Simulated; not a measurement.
# Sn3GeTe4: further runs on a relaxed guess

Aim: for this structure of Sn3GeTe4, get its elastic tensor and locate the band edges and the effective masses.

Computed with an electronic-structure code (DFT PBE, scalar-relativistic, plane waves, PAW, unless a step's input says otherwise).

1 further run of the same task is left out (it didn't finish). Runs told in other sessions of the task aren't counted.

## Step 1: The starting structure

Symmetry: R3m, No. 160, trigonal system. The conventional cell has a = 8.941 Å, b = 8.941 Å, c = 11.234 Å, α = 90.00°, β = 90.00°, γ = 120.00°. Around Sn (site symmetry m) lie 6 Te at 3.10 to 3.28 Å. Ge (site symmetry 3m) has 3 Te at 2.86 Å in its first shell of neighbours. Around Te (site symmetry 3m) lie 6 Sn at 3.10 to 3.28 Å. Te (site symmetry m) has 1 Ge at 2.86 Å and 4 Sn at 3.12 to 3.27 Å in its first shell of neighbours.

Coordinates:

```cif
data_structure
_symmetry_space_group_name_H-M 'R3m:H'
_symmetry_Int_Tables_number 160
_cell_length_a 8.9415
_cell_length_b 8.9415
_cell_length_c 11.2340
_cell_angle_alpha 90.000
_cell_angle_beta 90.000
_cell_angle_gamma 120.000
_cell_volume 777.82
loop_
_atom_site_label
_atom_site_type_symbol
_atom_site_symmetry_multiplicity
_atom_site_Wyckoff_symbol
_atom_site_fract_x
_atom_site_fract_y
_atom_site_fract_z
_atom_site_occupancy
Sn1 Sn 9 b 0.16680 0.33361 0.32773 1
Ge1 Ge 3 a 0.33333 0.66667 0.63799 1
Te1 Te 3 a 0.33333 0.66667 0.17495 1
Te2 Te 9 b 0.16064 0.32129 0.84528 1
```

It is the end of an earlier relaxation with the same method, from a generated guess; it needn't be the stable form of this composition. At a tolerance of 0.02 Å it has space group R3m (No. 160); it has 32.41 Å³/atom, an uncorrected energy of -0.23 eV/atom over the elements and, on its mesh, gap 0.22 eV.

## Step 2: Strained cells: the elastic tensor

The input, input.yaml:

```yaml
crystal:
  lattice:
    - [4.4693414698, 2.5803755007, 3.7499274836]
    - [-4.4693414698, 2.5803755007, 3.7499274836]
    - [0.0, -5.1607510014, 3.7499274836]
  atoms:
    - { symbol: Sn, position: [0.4941300273, 0.4941300273, 0.9935389512] }
    - { symbol: Sn, position: [0.4941300273, 0.9935389512, 0.4941300273] }
    - { symbol: Sn, position: [0.9935389512, 0.4941300273, 0.4941300273] }
    - { symbol: Ge, position: [0.9714271976, 0.9714271976, 0.9714271976] }
    - { symbol: Te, position: [0.5086498768, 0.5086498768, 0.5086498768] }
    - { symbol: Te, position: [0.0062962396, 0.0062962396, 0.5241443862] }
    - { symbol: Te, position: [0.0062962396, 0.5241443862, 0.0062962396] }
    - { symbol: Te, position: [0.5241443862, 0.0062962396, 0.0062962396] }
basis:
  ecutwfc: 420
kpoints:
  mp_grid: { grid: [6, 6, 6] }
hamiltonian:
  xc: pbe
scf:
  occupations: { method: gaussian, width: 0.01 }
output:
  forces: true
  stress: true
  eigenvalues: true
elastic:
  mode: relaxed_ion
  stencil: two_point
```

Launch:

```
dft run input.yaml --threads 4 --pin off --max-ram 8192MiB --backend cpu --events-out ev --progress --plain --runs-dir out
```

Output:

```text
Warning: RAYON_NUM_THREADS=4 ignored (pool sized by the plan → 4); use --threads N
Engine: dft, x86_64-unknown-linux-gnu
Pseudopotentials: kind: paw
Pseudopotential: Sn, paw, valence charge 14, recommended cutoff 420 eV (normal), Sn.paw
Pseudopotential: Ge, paw, valence charge 14, recommended cutoff 420 eV (normal), Ge.paw
Pseudopotential: Te, paw, valence charge 16, recommended cutoff 420 eV (normal), Te.paw
Functional definition: PBE
  parameter kappa = 0.804
  parameter beta = 0.06672455060314922
  exchange = pbe_x(kappa = kappa, mu = beta*pi^2/3)
  correlation = pbe_c(beta = beta)
Crystal: 8 atoms, lattice volume = 259.478 Å³
Basis set: ecut = 420 eV, 5047 PW (Γ), exchange–correlation on 90×90×90 points (8 copies of the dense FFT grid, shifted against one another)
Bands: 72, of which v1, the nominal top of the filled ones, is band 60 counted from 1 (59 counted from 0)
Symmetry: 6 space group operations
Space group: R3m (ITA 160), of the structure as read, at distance tolerance 6.4e-5 Å
k-points: 32 of 216 (time reversal used)
Non-local potential: Sn, projectors of the file, l = 0: 2, l = 1: 2, l = 2: 2, l = 3: 2
Non-local potential: Ge, projectors of the file, l = 0: 2, l = 1: 2, l = 2: 3, l = 3: 1
Non-local potential: Te, projectors of the file, l = 0: 2, l = 1: 2, l = 2: 2, l = 3: 2
PAW form: soft (Blöchl's): semilocal exchange-correlation on the pseudo side does not see the compensation charge
PAW one-centre angular grid: Sn, 590 points (default); XC on 64 Gauss nodes
PAW one-centre angular grid: Ge, 590 points (default); XC on 64 Gauss nodes
PAW one-centre angular grid: Te, 590 points (default); XC on 64 Gauss nodes
Initial density: superposition of atomic densities (neutral atoms: chi_scale 0, normalization atom), corrected by the library's trained network
Initial wavefunctions: pseudopotential atomic-orbital guess
Functional: x = pbe(κ = 0.804, μ = 0.2195149727645171), c = pbe(β = 0.06672455060314922)
SCF iter   1: F=—  HF=-50289.282634 eV  |F-HF|=—  |Δ(HF+E_count)|=         —  Δρ=1.05e-3  dr2=4.11e-3  ethr=1.77e-3  ⟨swp⟩=7.0  Hψ=9011  notcnv=0
preconditioner: auto → Resta (q_TF=auto, 2.399 Å⁻¹)  ε∞=4.5  [insulator: Δε(μ)=0.214 eV  Ē_g=7.825 eV  σ=0.010 eV  W_gap=1.00  n_scr=62 (ndim 8)  ℏωp=14.6 eV  f_vac=0.017  D(μ)=0.00/eV (n_scr^D=0)  ε∞_Penn≈4.5]
SCF iter   2: F=—  HF=-50289.278247 eV  |F-HF|=—  |Δ(HF+E_count)|=   4.39e-3  Δρ=6.00e-4  dr2=9.26e-4  ethr=3.43e-6  ⟨swp⟩=3.0  Hψ=4937  notcnv=0  defer=185
SCF iter   3: F=—  HF=-50289.278417 eV  |F-HF|=—  |Δ(HF+E_count)|=   1.71e-4  Δρ=2.08e-4  dr2=1.02e-4  ethr=7.72e-7  ⟨swp⟩=2.0  Hψ=3438  notcnv=0  defer=185
SCF iter   4: F=—  HF=-50289.278476 eV  |F-HF|=—  |Δ(HF+E_count)|=   5.84e-5  Δρ=8.53e-5  dr2=1.86e-5  ethr=8.48e-8  ⟨swp⟩=2.0  Hψ=2682  notcnv=0  defer=185
SCF iter   5: F=—  HF=-50289.278477 eV  |F-HF|=—  |Δ(HF+E_count)|=   1.49e-6  Δρ=1.91e-5  dr2=1.13e-6  ethr=1.55e-8  ⟨swp⟩=2.0  Hψ=3399  notcnv=0  defer=185
SCF iter   6: F=—  HF=-50289.278457 eV  |F-HF|=—  |Δ(HF+E_count)|=   2.02e-5  Δρ=8.75e-6  dr2=2.50e-7  ethr=9.45e-10  ⟨swp⟩=2.0  Hψ=3396  notcnv=0  defer=185
SCF iter   7: F=—  HF=-50289.278457 eV  |F-HF|=—  |Δ(HF+E_count)|=   1.93e-7  Δρ=3.31e-6  dr2=3.96e-8  ethr=2.08e-10  ⟨swp⟩=2.0  Hψ=3399  notcnv=0  defer=185
SCF iter   8: F=—  HF=-50289.278457 eV  |F-HF|=—  |Δ(HF+E_count)|=   3.88e-8  Δρ=8.30e-7  dr2=3.01e-9  ethr=3.30e-11  ⟨swp⟩=2.0  Hψ=3239  notcnv=0  defer=185
SCF iter   9: F=—  HF=-50289.278457 eV  |F-HF|=—  |Δ(HF+E_count)|=   2.98e-9  Δρ=3.01e-7  dr2=2.87e-10  ethr=2.51e-12  ⟨swp⟩=2.0  Hψ=3943  notcnv=0  defer=185
SCF iter  10: F=—  HF=-50289.278457 eV  |F-HF|=—  |Δ(HF+E_count)|=  2.91e-10  Δρ=6.59e-8  dr2=1.56e-11  ethr=2.39e-13 (applied; sched 1.00e-12)  ⟨swp⟩=2.0  Hψ=4039  notcnv=0  defer=185
SCF iter  11: F=—  HF=-50289.278457 eV  |F-HF|=—  |Δ(HF+E_count)|=    0.00e0  Δρ=2.05e-8  dr2=1.31e-12  ethr=1.30e-14 (applied; sched 1.00e-12)  ⟨swp⟩=2.0  Hψ=4039  notcnv=0  defer=185
SCF iter  12: F=—  HF=-50289.278457 eV  |F-HF|=—  |Δ(HF+E_count)|=  7.28e-12  Δρ=6.87e-9  dr2=1.66e-13  ethr=1.10e-15 (applied; sched 1.00e-12)  ⟨swp⟩=2.0  Hψ=4039  notcnv=0  defer=185
SCF iter  13: F=-50289.278457 eV  HF=-50289.278457 eV  |F-HF|=1.46e-11  |Δ(HF+E_count)|=  7.28e-12  Δρ=1.64e-9  dr2=1.23e-14  ethr=1.00e-12  ⟨swp⟩=10.0  Hψ=9893  notcnv=0
SCF 1 converged in 13 iterations: F = -50289.278457 eV  dr2 = 1.23e-14
relax step   1: F+E_penalty+E_count = -50289.27845730 eV  Δ(F+E_penalty+E_count) = +0.000e0 eV  max|allowed force component| = 9.026e-5 eV/Å  Δτ_max = 0.0000 Å  (13 SCF iters, accepted)
[... from here on, the SCF cycles and remarks between the steps are left out ...]
relax step   2: F+E_penalty+E_count = -50289.27845731 eV  Δ(F+E_penalty+E_count) = -3.987e-9 eV  max|allowed force component| = 3.028e-5 eV/Å  Δτ_max = 0.0000 Å  (9 SCF iters, accepted)
relax step   1: F+E_penalty+E_count = -50289.27821464 eV  Δ(F+E_penalty+E_count) = +0.000e0 eV  max|allowed force component| = 8.067e-3 eV/Å  Δτ_max = 0.0000 Å  (12 SCF iters, accepted)
relax step   2: F+E_penalty+E_count = -50289.27824165 eV  Δ(F+E_penalty+E_count) = -2.701e-5 eV  max|allowed force component| = 2.292e-3 eV/Å  Δτ_max = 0.0025 Å  (9 SCF iters, accepted)
relax step   3: F+E_penalty+E_count = -50289.27824402 eV  Δ(F+E_penalty+E_count) = -2.374e-6 eV  max|allowed force component| = 1.403e-3 eV/Å  Δτ_max = 0.0006 Å  (8 SCF iters, accepted)
relax step   4: F+E_penalty+E_count = -50289.27824518 eV  Δ(F+E_penalty+E_count) = -1.162e-6 eV  max|allowed force component| = 2.982e-4 eV/Å  Δτ_max = 0.0005 Å  (8 SCF iters, accepted)
relax step   5: F+E_penalty+E_count = -50289.27824545 eV  Δ(F+E_penalty+E_count) = -2.686e-7 eV  max|allowed force component| = 3.561e-4 eV/Å  Δτ_max = 0.0004 Å  (8 SCF iters, accepted)
relax step   6: F+E_penalty+E_count = -50289.27824552 eV  Δ(F+E_penalty+E_count) = -6.746e-8 eV  max|allowed force component| = 2.111e-5 eV/Å  Δτ_max = 0.0001 Å  (7 SCF iters, accepted)
relax step   1: F+E_penalty+E_count = -50289.27821691 eV  Δ(F+E_penalty+E_count) = +0.000e0 eV  max|allowed force component| = 7.952e-3 eV/Å  Δτ_max = 0.0000 Å  (12 SCF iters, accepted)
relax step   2: F+E_penalty+E_count = -50289.27824743 eV  Δ(F+E_penalty+E_count) = -3.051e-5 eV  max|allowed force component| = 4.597e-4 eV/Å  Δτ_max = 0.0028 Å  (9 SCF iters, accepted)
relax step   3: F+E_penalty+E_count = -50289.27824760 eV  Δ(F+E_penalty+E_count) = -1.748e-7 eV  max|allowed force component| = 9.024e-5 eV/Å  Δτ_max = 0.0003 Å  (8 SCF iters, accepted)
relax step   4: F+E_penalty+E_count = -50289.27824761 eV  Δ(F+E_penalty+E_count) = -7.603e-9 eV  max|allowed force component| = 6.451e-5 eV/Å  Δτ_max = 0.0001 Å  (7 SCF iters, accepted)
relax step   5: F+E_penalty+E_count = -50289.27824761 eV  Δ(F+E_penalty+E_count) = -9.677e-10 eV  max|allowed force component| = 4.312e-5 eV/Å  Δτ_max = 0.0000 Å  (6 SCF iters, accepted)
relax step   1: F+E_penalty+E_count = -50289.27828060 eV  Δ(F+E_penalty+E_count) = +0.000e0 eV  max|allowed force component| = 1.228e-2 eV/Å  Δτ_max = 0.0000 Å  (12 SCF iters, accepted)
relax step   2: F+E_penalty+E_count = -50289.27833308 eV  Δ(F+E_penalty+E_count) = -5.248e-5 eV  max|allowed force component| = 2.489e-3 eV/Å  Δτ_max = 0.0033 Å  (10 SCF iters, accepted)
relax step   3: F+E_penalty+E_count = -50289.27834005 eV  Δ(F+E_penalty+E_count) = -6.975e-6 eV  max|allowed force component| = 8.502e-4 eV/Å  Δτ_max = 0.0013 Å  (9 SCF iters, accepted)
relax step   4: F+E_penalty+E_count = -50289.27834069 eV  Δ(F+E_penalty+E_count) = -6.408e-7 eV  max|allowed force component| = 4.395e-5 eV/Å  Δτ_max = 0.0005 Å  (8 SCF iters, accepted)
relax step   1: F+E_penalty+E_count = -50289.27828330 eV  Δ(F+E_penalty+E_count) = +0.000e0 eV  max|allowed force component| = 1.227e-2 eV/Å  Δτ_max = 0.0000 Å  (12 SCF iters, accepted)
relax step   2: F+E_penalty+E_count = -50289.27834364 eV  Δ(F+E_penalty+E_count) = -6.035e-5 eV  max|allowed force component| = 2.392e-4 eV/Å  Δτ_max = 0.0027 Å  (10 SCF iters, accepted)
relax step   3: F+E_penalty+E_count = -50289.27834370 eV  Δ(F+E_penalty+E_count) = -6.105e-8 eV  max|allowed force component| = 8.540e-5 eV/Å  Δτ_max = 0.0002 Å  (8 SCF iters, accepted)
relax step   4: F+E_penalty+E_count = -50289.27834371 eV  Δ(F+E_penalty+E_count) = -6.454e-9 eV  max|allowed force component| = 1.342e-5 eV/Å  Δτ_max = 0.0000 Å  (7 SCF iters, accepted)
relax step   1: F+E_penalty+E_count = -50289.27833336 eV  Δ(F+E_penalty+E_count) = +0.000e0 eV  max|allowed force component| = 7.550e-3 eV/Å  Δτ_max = 0.0000 Å  (11 SCF iters, accepted)
relax step   2: F+E_penalty+E_count = -50289.27835655 eV  Δ(F+E_penalty+E_count) = -2.320e-5 eV  max|allowed force component| = 4.030e-3 eV/Å  Δτ_max = 0.0012 Å  (9 SCF iters, accepted)
relax step   3: F+E_penalty+E_count = -50289.27837739 eV  Δ(F+E_penalty+E_count) = -2.084e-5 eV  max|allowed force component| = 1.381e-3 eV/Å  Δτ_max = 0.0024 Å  (9 SCF iters, accepted)
relax step   4: F+E_penalty+E_count = -50289.27833987 eV  Δ(F+E_penalty+E_count) = +3.752e-5 eV  max|allowed force component| = 5.914e-3 eV/Å  Δτ_max = 0.0038 Å  (10 SCF iters, rejected (line search))
relax step   5: F+E_penalty+E_count = -50289.27837862 eV  Δ(F+E_penalty+E_count) = -1.232e-6 eV  max|allowed force component| = 9.808e-4 eV/Å  Δτ_max = 0.0013 Å  (10 SCF iters, accepted)
relax step   6: F+E_penalty+E_count = -50289.27837934 eV  Δ(F+E_penalty+E_count) = -7.173e-7 eV  max|allowed force component| = 7.712e-5 eV/Å  Δτ_max = 0.0007 Å  (8 SCF iters, accepted)
relax step   7: F+E_penalty+E_count = -50289.27837935 eV  Δ(F+E_penalty+E_count) = -1.249e-8 eV  max|allowed force component| = 8.409e-6 eV/Å  Δτ_max = 0.0001 Å  (6 SCF iters, accepted)
relax step   1: F+E_penalty+E_count = -50289.27833048 eV  Δ(F+E_penalty+E_count) = +0.000e0 eV  max|allowed force component| = 7.574e-3 eV/Å  Δτ_max = 0.0000 Å  (11 SCF iters, accepted)
relax step   2: F+E_penalty+E_count = -50289.27837373 eV  Δ(F+E_penalty+E_count) = -4.325e-5 eV  max|allowed force component| = 2.563e-3 eV/Å  Δτ_max = 0.0046 Å  (10 SCF iters, accepted)
relax step   3: F+E_penalty+E_count = -50289.27837574 eV  Δ(F+E_penalty+E_count) = -2.015e-6 eV  max|allowed force component| = 9.448e-4 eV/Å  Δτ_max = 0.0015 Å  (9 SCF iters, accepted)
relax step   4: F+E_penalty+E_count = -50289.27837618 eV  Δ(F+E_penalty+E_count) = -4.339e-7 eV  max|allowed force component| = 2.497e-4 eV/Å  Δτ_max = 0.0006 Å  (8 SCF iters, accepted)
relax step   5: F+E_penalty+E_count = -50289.27837627 eV  Δ(F+E_penalty+E_count) = -9.566e-8 eV  max|allowed force component| = 1.011e-4 eV/Å  Δτ_max = 0.0001 Å  (7 SCF iters, accepted)
relax step   6: F+E_penalty+E_count = -50289.27837628 eV  Δ(F+E_penalty+E_count) = -8.433e-9 eV  max|allowed force component| = 1.075e-5 eV/Å  Δτ_max = 0.0001 Å  (7 SCF iters, accepted)
iter 1 solved again at ethr=1.00e-12 eV; its pass at ethr=3.10e-3 eV (dr2=9.15e-11 eV) is discarded
SCF iter   1: F=—  HF=-50289.278382 eV  |F-HF|=—  |Δ(HF+E_count)|=         —  Δρ=3.57e-7  dr2=1.04e-10  ethr=1.00e-12  ⟨swp⟩=3.0  Hψ=18340  notcnv=0
SCF iter   2: F=—  HF=-50289.278376 eV  |F-HF|=—  |Δ(HF+E_count)|=   5.43e-6  Δρ=1.66e-7  dr2=2.81e-11  ethr=8.67e-14 (applied; sched 1.00e-12)  ⟨swp⟩=4.1  Hψ=12650  notcnv=0
SCF iter   3: F=—  HF=-50289.278376 eV  |F-HF|=—  |Δ(HF+E_count)|=  2.18e-11  Δρ=1.14e-7  dr2=1.19e-11  ethr=2.34e-14 (applied; sched 1.00e-12)  ⟨swp⟩=1.4  Hψ=4924  notcnv=0
SCF iter   4: F=—  HF=-50289.278376 eV  |F-HF|=—  |Δ(HF+E_count)|=  1.46e-11  Δρ=7.39e-8  dr2=4.52e-12  ethr=9.88e-15 (applied; sched 1.00e-12)  ⟨swp⟩=2.0  Hψ=5279  notcnv=0
SCF iter   5: F=—  HF=-50289.278376 eV  |F-HF|=—  |Δ(HF+E_count)|=    0.00e0  Δρ=5.30e-8  dr2=2.27e-12  ethr=3.77e-15 (applied; sched 1.00e-12)  ⟨swp⟩=1.1  Hψ=4905  notcnv=0
SCF iter   6: F=—  HF=-50289.278376 eV  |F-HF|=—  |Δ(HF+E_count)|=  1.46e-11  Δρ=3.09e-8  dr2=7.70e-13  ethr=1.89e-15 (applied; sched 1.00e-12)  ⟨swp⟩=2.0  Hψ=5401  notcnv=0
SCF iter   7: F=-50289.278376 eV  HF=-50289.278376 eV  |F-HF|=7.28e-12  |Δ(HF+E_count)|=  1.46e-11  Δρ=4.84e-9  dr2=1.87e-14  ethr=1.00e-12  ⟨swp⟩=3.1  Hψ=18055  notcnv=0
SCF 41 converged in 7 iterations: F = -50289.278376 eV  dr2 = 1.87e-14
SCF converged after 10 iterations
Free energy (F): -50289.278457 eV
Harris-Foulkes:  -50289.278457 eV  (|F-HF|=0.00e0)
Internal energy: -50289.278457 eV  (E = F + TS)
E sigma→0 (E₀):  -50289.278457 eV
Fermi energy:    8.596648 eV
--- Per-component energies (eV) ---
  E_band       = -1560.554643
  E_kinetic    = 1383.665088
  E_local      = -10553.473209  (includes V_loc(G=0)·N_el)
  E_nonlocal   = -925.952972
  E_hartree    = 6088.369669
  E_xc         = -1720.403782
  E_vxc        = -767.730250  (∫ρ·V_xc dr)
  E_paw        = -33063.537311  (= ΣΔE_a)
  E_vpaw       = -2873.802202  (= ΣTr[D̂ρ^β])
  E_aug_tail   = -0.000434  (compensation charges beyond the density's cutoff)
  E_ewald      = -11497.945506
  E_smearing   = -0.000000  (= −TS)
  E_closure    = -0.000000  (closes the sum)
  Σ components = -50289.278457   (vs F -50289.278457, Δ=0.00e0)
--- Forces (eV/Å), atoms counted from 1 ---
  atom   1  Sn     0.00000000    -0.00000269     0.00002738
  atom   2  Sn    -0.00000233     0.00000134     0.00002738
  atom   3  Sn     0.00000233     0.00000134     0.00002738
  atom   4  Ge     0.00000000     0.00000000     0.00002462
  atom   5  Te    -0.00000000    -0.00000000    -0.00001590
  atom   6  Te    -0.00000000    -0.00001350    -0.00003028
  atom   7  Te    -0.00001169     0.00000675    -0.00003028
  atom   8  Te     0.00001169     0.00000675    -0.00003028
  max |Σ_I F_I| component: 3.91e-8 eV/Å
--- Stress (GPa, compression-positive) ---
       -0.000221      -0.000000      -0.000000
       -0.000000      -0.000221       0.000000
       -0.000000       0.000000      -0.000101
  P = ⅓ Tr σ = -0.0002 GPa (-0.002 kbar)
--- Band table (eV; the first three rows and the last of 32) ---
  k-point 0: bands = ["-28.3277", "-28.3268", "-28.3268", "-28.3259", "-28.3259", "-28.3250", "-28.3250", "-28.3241", "-28.3231", "-28.3217", "-28.3215", "-28.3215", "-28.3210", "-28.3210", "-28.3089", "-28.3089", "-28.3082", "-28.3071", "-28.3068", "-28.3068", "-16.4658", "-16.4658", "-16.4546", "-16.4546", "-16.4489", "-13.2173", "-13.2111", "-13.2111", "-13.2023", "-13.2011", "-13.2011", "-13.1986", "-13.1986", "-13.1986", "-13.1959", "-13.1959", "-13.1944", "-13.1891", "-13.1891", "-13.1884", "-3.9124", "-2.4923", "-2.4372", "-2.4372", "1.0464", "2.1403", "2.1403", "3.5697", "3.5697", "3.5881", "3.7172", "5.1193", "5.1193", "5.1929", "5.1929", "5.2352", "5.3564", "6.6789", "6.6789", "6.7268", "10.5298", "10.8458", "10.8458", "11.6013", "11.7364", "11.7364", "13.2095", "13.2095", "13.3088", "13.4186", "13.4524", "13.4524"]
[... 3 lines left out ...]
--- Elastic constants: 3 strain directions × 2 members + reference (group order 6) ---
  dense FFT box of the reference and of every strained cell: 45×45×45
  strains applied: 11, 33, 23; error gains: componentwise 1.00 (the most a stress slope's error grows in a printed constant), spectral 1.41 (1 for all six strains in a standard setting)
  reference relaxed by the batch: 2 steps; max|allowed force component| 9.03e-5 eV/Å at the deck's positions, 3.03e-5 at the last accepted step, 3.03e-5 by the solve of record
  largest displacement 4.1e-5 Å; the constants are those of the deck's cell at these positions:
  atoms:
    - { symbol: Sn, position: [0.49413254995711525, 0.49413254995711525, 0.9935370361076298] }
    - { symbol: Sn, position: [0.4941325499571152, 0.9935370361076298, 0.49413254995711525] }
    - { symbol: Sn, position: [0.9935370361076298, 0.4941325499571152, 0.49413254995711525] }
    - { symbol: Ge, position: [0.9714262209176056, 0.9714262209176056, 0.9714262209176056] }
    - { symbol: Te, position: [0.5086462292163718, 0.5086462292163718, 0.5086462292163718] }
    - { symbol: Te, position: [0.006298239664924488, 0.006298239664924488, 0.5241418801143137] }
    - { symbol: Te, position: [0.006298239664924571, 0.5241418801143136, 0.006298239664924515] }
    - { symbol: Te, position: [0.5241418801143136, 0.006298239664924571, 0.006298239664924515] }
  C = ∂σ_k/∂η_j (tension-positive GPa; Voigt order 11 22 33 23 13 12):
        65.543     16.066     22.567     13.441      0.000     -0.000
        16.066     65.543     22.567    -13.441     -0.000      0.000
        22.566     22.566     36.597      0.000     -0.000     -0.000
        13.443    -13.443      0.000     25.271     -0.000      0.000
        -0.000      0.000      0.000     -0.000     25.271     13.443
         0.000     -0.000     -0.000      0.000     13.441     24.739
  reference stress σ⁰ (GPa):      0.000      0.000      0.000     -0.000      0.000      0.000
  C* (energy form; C + prestress term) asymmetry max|C*_kj − C*_jk| = 2.594e-3 GPa — a small one proves nothing (zero by symmetry where the batch's group is 432, −43m or m−3m); a large one is finite-difference/SCF noise where every solve meets its electron count
  moduli (Voigt/Reuss/Hill, GPa): K = 32.23/30.50/31.36   G = 22.16/15.47/18.81   E = 47.03   ν = 0.250
  mechanically stable: yes (min eigenvalue of sym C = 11.56 GPa)
  strain η (Voigt 11):  stress-route row diagonal C_11 = 65.54 GPa, energy-path curvature d²(F+E_count+ΔE)/dδ²/Ω₀ = 65.47 GPa
         δ    σ_11 (GPa)             F (eV)   n_scf  n_hpsi   n_pw
    -2.000e-3      -0.1317      -50289.2782455       6   67213   5094   relax 6 steps, max|allowed force component| 2.11e-5 eV/Å
     2.000e-3       0.1304      -50289.2782476       7   70736   5116   relax 5 steps, max|allowed force component| 4.31e-5 eV/Å
  strain η (Voigt 33):  stress-route row diagonal C_33 = 36.60 GPa, energy-path curvature d²(F+E_count+ΔE)/dδ²/Ω₀ = 36.53 GPa
         δ    σ_33 (GPa)             F (eV)   n_scf  n_hpsi   n_pw
    -2.000e-3      -0.0739      -50289.2783407       7   33934   5104   relax 4 steps, max|allowed force component| 4.40e-5 eV/Å
     2.000e-3       0.0725      -50289.2783437       8   36231   5116   relax 4 steps, max|allowed force component| 1.34e-5 eV/Å
  strain η (Voigt 23):  stress-route row diagonal C_44 = 25.27 GPa, energy-path curvature d²(F+E_count+ΔE)/dδ²/Ω₀ = 25.22 GPa
         δ    σ_23 (GPa)             F (eV)   n_scf  n_hpsi   n_pw
    -2.000e-3      -0.0503      -50289.2783794       6   66974   5112   relax 7 steps, max|allowed force component| 8.41e-6 eV/Å
     2.000e-3       0.0508      -50289.2783763       7   70786   5112   relax 6 steps, max|allowed force component| 1.07e-5 eV/Å
```

Run time: 8.6 min. Hardware: 4 threads of Intel Xeon 6975P-C (Granite Rapids), shared host; peak memory 1.5 GiB.

Derived from the tensor and the density, 6.010 g/cm³, with v_l = √((B+4G/3)/ρ), v_t = √(G/ρ), v_m = [(2/v_t³+1/v_l³)/3]^(−1/3) and Θ = (ħ/k_B)·v_m·(6π²n/V)^(1/3):

| quantity | value |
| --- | --- |
| bulk modulus B | 31.4 GPa |
| shear modulus G | 18.8 GPa |
| B/G | 1.67 |
| universal anisotropy index | 2.22 |
| sound speeds v_l, v_t | 3065, 1769 m/s |
| Debye temperature Θ | 183 K |

Young's modulus by Cartesian direction:

```
direction  E (GPa)
(1, 0, 0)       43
(0, 1, 0)       43
(0, 0, 1)       24
(1, 1, 0)       43
(1, 0, 1)       41
(0, 1, 1)       31
(1, 1, 1)       64
```

(Part 1 of 2 ends here.)
